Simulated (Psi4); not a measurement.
# HF/def2-SVP run of C3H2F4 (2,3,3,3-tetrafluoropropene)

Aim: the vertical singlet–triplet gap of C3H2F4 (2,3,3,3-tetrafluoropropene) at HF/def2-SVP, from 2 runs. 

The calculation is run with Psi4 1.11.

2 further runs of the same task are left out: 2 set aside as unsound or not needed.

### Step 1. The molecule

C3H2F4: 9 atoms, total charge 0, spin state singlet. As SMILES, `C=C(F)C(F)(F)F`. The shape is that of a PBE0-D4/def2-TZVP optimisation.

Bond lengths: C1–C2 1.315 Å, C2–F3 1.331 Å, C2–C4 1.505 Å, C4–F5 1.335 Å, C4–F6 1.332 Å, C4–F7 1.335 Å, C1–H8 1.082 Å, C1–H9 1.079 Å. Some angles: C1–C2–F3 123.0°, C1–C2–C4 125.9°, F3–C2–C4 111.1°, C2–C4–F5 110.9°, C2–C4–F6 111.2°, C2–C4–F7 110.9°, F5–C4–F6 108.1°, F5–C4–F7 107.4°, F6–C4–F7 108.1°, C2–C1–H8 120.5°.

### Step 2. Energy and gradient at HF/def2-SVP

Contents of run.py:

```python
import numpy as np
from ase.calculators.psi4 import Psi4
from ase import Atoms

mol = Atoms(['C', 'C', 'F', 'C', 'F', 'F', 'F', 'H', 'H'], positions=[
    [0.141300, -0.942200, 1.073600],
    [-0.034700, -0.525700, -0.161700],
    [-0.225800, -1.353100, -1.186000],
    [-0.050500, 0.909300, -0.615200],
    [-1.218900, 1.216800, -1.184200],
    [0.143300, 1.739700, 0.407600],
    [0.905600, 1.134000, -1.519800],
    [0.136100, -1.999400, 1.302000],
    [0.292200, -0.225700, 1.866800],
])
calc = Psi4(atoms=mol, method='scf', basis='def2-SVP', memory='1600MB', num_threads=1, charge=0, multiplicity=1, label='calc', reference='rhf')
calc.psi4.set_options({'puream': True, 'e_convergence': 1e-09, 'd_convergence': 1e-08, 'scf_type': 'pk'})
mol.calc = calc

forces = mol.get_forces()
print(f'energy: {mol.get_potential_energy():.6f} eV')
print('forces / eV A^-1')
print(np.round(forces, 5))
```

The run is started by

```console
$ python run.py
```

calc.dat:

```text
[...]
  Running in c1 symmetry.
[...]
  Nuclear repulsion =  334.196036309598981
[...]
  Multiplicity = 1
[...]
  Nalpha       = 28
  Nbeta        = 28
[...]
    Number of basis functions: 108
[...]
   @RHF iter   1:  -511.93683562436325   -5.83685e-01   5.52602e-03 ADIIS/DIIS
[...]
   @RHF iter  12:  -512.09403547897637   -4.66116e-12   6.75868e-09 DIIS
[...]
    Orbital Energies [Eh]
    ---------------------
    Doubly Occupied:
       1A    -26.352526     2A    -26.343481     3A    -26.343404
       4A    -26.330790     5A    -11.531676     6A    -11.365222
       7A    -11.278325     8A     -1.730729     9A     -1.640108
      10A     -1.629188    11A     -1.624150    12A     -1.108274
      13A     -0.992192    14A     -0.894542    15A     -0.846416
      16A     -0.843501    17A     -0.816245    18A     -0.738371
      19A     -0.730946    20A     -0.721657    21A     -0.712470
      22A     -0.696057    23A     -0.682174    24A     -0.677265
      25A     -0.662638    26A     -0.616776    27A     -0.579525
      28A     -0.423301
[...]
  @RHF Final Energy:  -512.09403547897637
   => Energetics <=
    Nuclear Repulsion Energy =            334.1960363095989806
    One-Electron Energy =               -1374.7562436340349450
    Two-Electron Energy =                 528.4661718454594848
    Total Energy =                       -512.0940354789763660
[...]
 Multipole Moments:
 ------------------------------------------------------------------------------------
     Multipole            Electronic (a.u.)      Nuclear  (a.u.)        Total (a.u.)
 ------------------------------------------------------------------------------------
 L = 1.  Multiply by 2.5417464519 to convert [e a0] to [Debye]
 Dipole X            :         -0.5442682            0.6680802            0.1238119
 Dipole Y            :          3.5185101           -3.9512591           -0.4327490
 Dipole Z            :         -4.3669737            5.2665629            0.8995892
 Magnitude           :                                                    1.0059134
[...]
  -Total Gradient:
     Atom            X                  Y                   Z
    ------   -----------------  -----------------  -----------------
       1        0.000960534197    -0.003007050917     0.006995459576
       2        0.000785289437     0.008042550671     0.002923231286
       3       -0.002027735920    -0.009741656328    -0.010691928905
       4        0.000847433717    -0.017810212286     0.009213352632
       5       -0.022410413521     0.004895739625    -0.010711388152
       6        0.003501298811     0.014069605312     0.018705020750
       7        0.018235676576     0.003272208812    -0.017085905862
       8        0.000032887655    -0.000811003143     0.000438469669
       9        0.000075029049     0.001089818254     0.000213689005
[...]
```

The script printed:

```text
energy: -13934.788480 eV
forces / eV A^-1
[[-0.04939  0.15463 -0.35972]
 [-0.04038 -0.41356 -0.15032]
 [ 0.10427  0.50094  0.5498 ]
 [-0.04358  0.91584 -0.47377]
 [ 1.15239 -0.25175  0.5508 ]
 [-0.18004 -0.72349 -0.96185]
 [-0.93772 -0.16826  0.87859]
 [-0.00169  0.0417  -0.02255]
 [-0.00386 -0.05604 -0.01099]]
```

Wall time 8.7 s (1 thread of Intel Xeon Platinum 8375C at 2.90GHz (Ice Lake), shared host); peak memory 0.46 GiB.

### Step 3. The triplet, same level

Contents of calc.py:

```python
import psi4

psi4.set_memory('1600 MB')
psi4.set_num_threads(1)
psi4.core.set_output_file('c3h2f4.out', False)

molecule = psi4.geometry("""
0 3
C      0.141300    -0.942200     1.073600
C     -0.034700    -0.525700    -0.161700
F     -0.225800    -1.353100    -1.186000
C     -0.050500     0.909300    -0.615200
F     -1.218900     1.216800    -1.184200
F      0.143300     1.739700     0.407600
F      0.905600     1.134000    -1.519800
H      0.136100    -1.999400     1.302000
H      0.292200    -0.225700     1.866800
units angstrom
symmetry c1
no_reorient
no_com
""")

psi4.set_options({
    'basis': 'def2-SVP',
    'reference': 'uhf',
    'puream': True,
    'e_convergence': 1e-09,
    'd_convergence': 1e-08,
    'scf_type': 'pk',
    'maxiter': 100,
})

result, w = psi4.gradient("scf", return_wfn=True)
psi4.oeprop(w, "MAYER_INDICES", "MULLIKEN_CHARGES", "QUADRUPOLE", title="SCF")
print('gradient / Eh bohr^-1')
print(result.np.round(6))
print(f'energy = {w.energy():.10f} Eh')
for k, v in sorted(psi4.core.scalar_variables().items()):
    print(f'{k:45s} {v:18.10f}')
```

The run is started by

```console
$ python calc.py
```

c3h2f4.out:

```text
[...]
  Running in c1 symmetry.
[...]
  Nuclear repulsion =  334.196036309598981
[...]
  Multiplicity = 3
[...]
  Nalpha       = 29
  Nbeta        = 27
[...]
    Number of basis functions: 108
[...]
   @UHF iter   1:  -511.81578446190832   -4.62634e-01   5.05599e-03 ADIIS/DIIS
[...]
   @UHF iter  15:  -511.96073834182590   -7.84439e-12   9.10910e-09 DIIS
[...]
   @S^2 Observed:                2.019617161E+00
[...]
  @UHF Final Energy:  -511.96073834182590
   => Energetics <=
    Nuclear Repulsion Energy =            334.1960363095989806
    One-Electron Energy =               -1374.7679372433049139
    Two-Electron Energy =                 528.6111625918799746
    Total Energy =                       -511.9607383418258451
  UHF NO Occupations:
  HONO-2 :   27  A 1.9956903
  HONO-1 :   28  A 1.0000000
[...]
  -Total Gradient:
     Atom            X                  Y                   Z
    ------   -----------------  -----------------  -----------------
       1       -0.029783060097     0.086845071550    -0.213263887302
       2        0.031197765708    -0.100690851707     0.226182762387
       3       -0.002572932080     0.000050030604    -0.016677503992
       4        0.001387618430     0.003569512556     0.007420236479
       5       -0.019286867210    -0.000798706674    -0.006726149488
       6        0.003035992016     0.012607898915     0.016115637616
       7        0.016115991858    -0.002177423611    -0.012279240925
       8       -0.000280551579    -0.002923484637    -0.001110796621
       9        0.000186042951     0.003517953005     0.000338941849
[...]
 Multipole Moments:
 ------------------------------------------------------------------------------------
     Multipole            Electronic (a.u.)      Nuclear  (a.u.)        Total (a.u.)
 ------------------------------------------------------------------------------------
 L = 1.  Multiply by 2.5417464519 to convert [e a0] to [Debye]
 Dipole X            :          5.4051188           -5.2861309            0.1189879
 Dipole Y            :        -36.5135392           36.0179910           -0.4955482
 Dipole Z            :         50.7589079          -49.8747857            0.8841222
 Magnitude           :                                                    1.0204892
 L = 2.  Multiply by 1.3450342976 to convert [e a0^2] to [Debye ang]
 Quadrupole XX       :       -106.0546056           77.2862925          -28.7683131
 Quadrupole XY       :          1.3412314           -1.4831895           -0.1419582
[...]
```

On the terminal:

```text
gradient / Eh bohr^-1
[[-2.97830e-02  8.68450e-02 -2.13264e-01]
 [ 3.11980e-02 -1.00691e-01  2.26183e-01]
 [-2.57300e-03  5.00000e-05 -1.66780e-02]
 [ 1.38800e-03  3.57000e-03  7.42000e-03]
 [-1.92870e-02 -7.99000e-04 -6.72600e-03]
 [ 3.03600e-03  1.26080e-02  1.61160e-02]
 [ 1.61160e-02 -2.17700e-03 -1.22790e-02]
 [-2.81000e-04 -2.92300e-03 -1.11100e-03]
 [ 1.86000e-04  3.51800e-03  3.39000e-04]]
energy = -511.9607383418 Eh
CURRENT ENERGY                                   -511.9607383418
CURRENT REFERENCE ENERGY                         -511.9607383418
DD SOLVATION ENERGY                                 0.0000000000
HF KINETIC ENERGY                                 511.6085555801
HF POTENTIAL ENERGY                             -1023.5692939219
HF TOTAL ENERGY                                  -511.9607383418
HF VIRIAL RATIO                                     2.0006883833
NUCLEAR REPULSION ENERGY                          334.1960363096
ONE-ELECTRON ENERGY                             -1374.7679372433
PCM POLARIZATION ENERGY                             0.0000000000
PE ENERGY                                           0.0000000000
SCF ITERATION ENERGY                             -511.9607383418
SCF ITERATIONS                                     15.0000000000
SCF TOTAL ENERGY                                 -511.9607383418
TWO-ELECTRON ENERGY                               528.6111625919
```

It took 9.9 s on 1 thread of Intel Xeon Platinum 8375C at 2.90GHz (Ice Lake), shared host; peak memory 0.45 GiB.

### Step 4. Outcome

Level: HF/def2-SVP.

| quantity | value |
| --- | --- |
| singlet: total energy | -512.09404 Eh |
| singlet: dipole moment | 2.56 D |
| singlet: HOMO energy | -11.52 eV |
| singlet: LUMO energy | 3.49 eV |
| singlet: HOMO–LUMO gap | 15.00 eV |
| singlet: largest force on an atom | 1.302 eV/Å |
| triplet: total energy | -511.96074 Eh |
| triplet: dipole moment | 2.59 D |
| triplet: HOMO energy (highest over α and β) | -7.82 eV |
| triplet: LUMO energy (lowest over α and β) | 0.09 eV |
| triplet: ⟨S²⟩ | 2.020 |
| triplet: largest force on an atom | 12.832 eV/Å |
| vertical energy of the triplet above the singlet | 3.627 eV |

**Reading.** At this shape the triplet lies 3.63 eV (84 kcal/mol) above the singlet. The largest force (singlet) is 1.30 eV/Å: the shape isn't a stationary point for this species at this level.
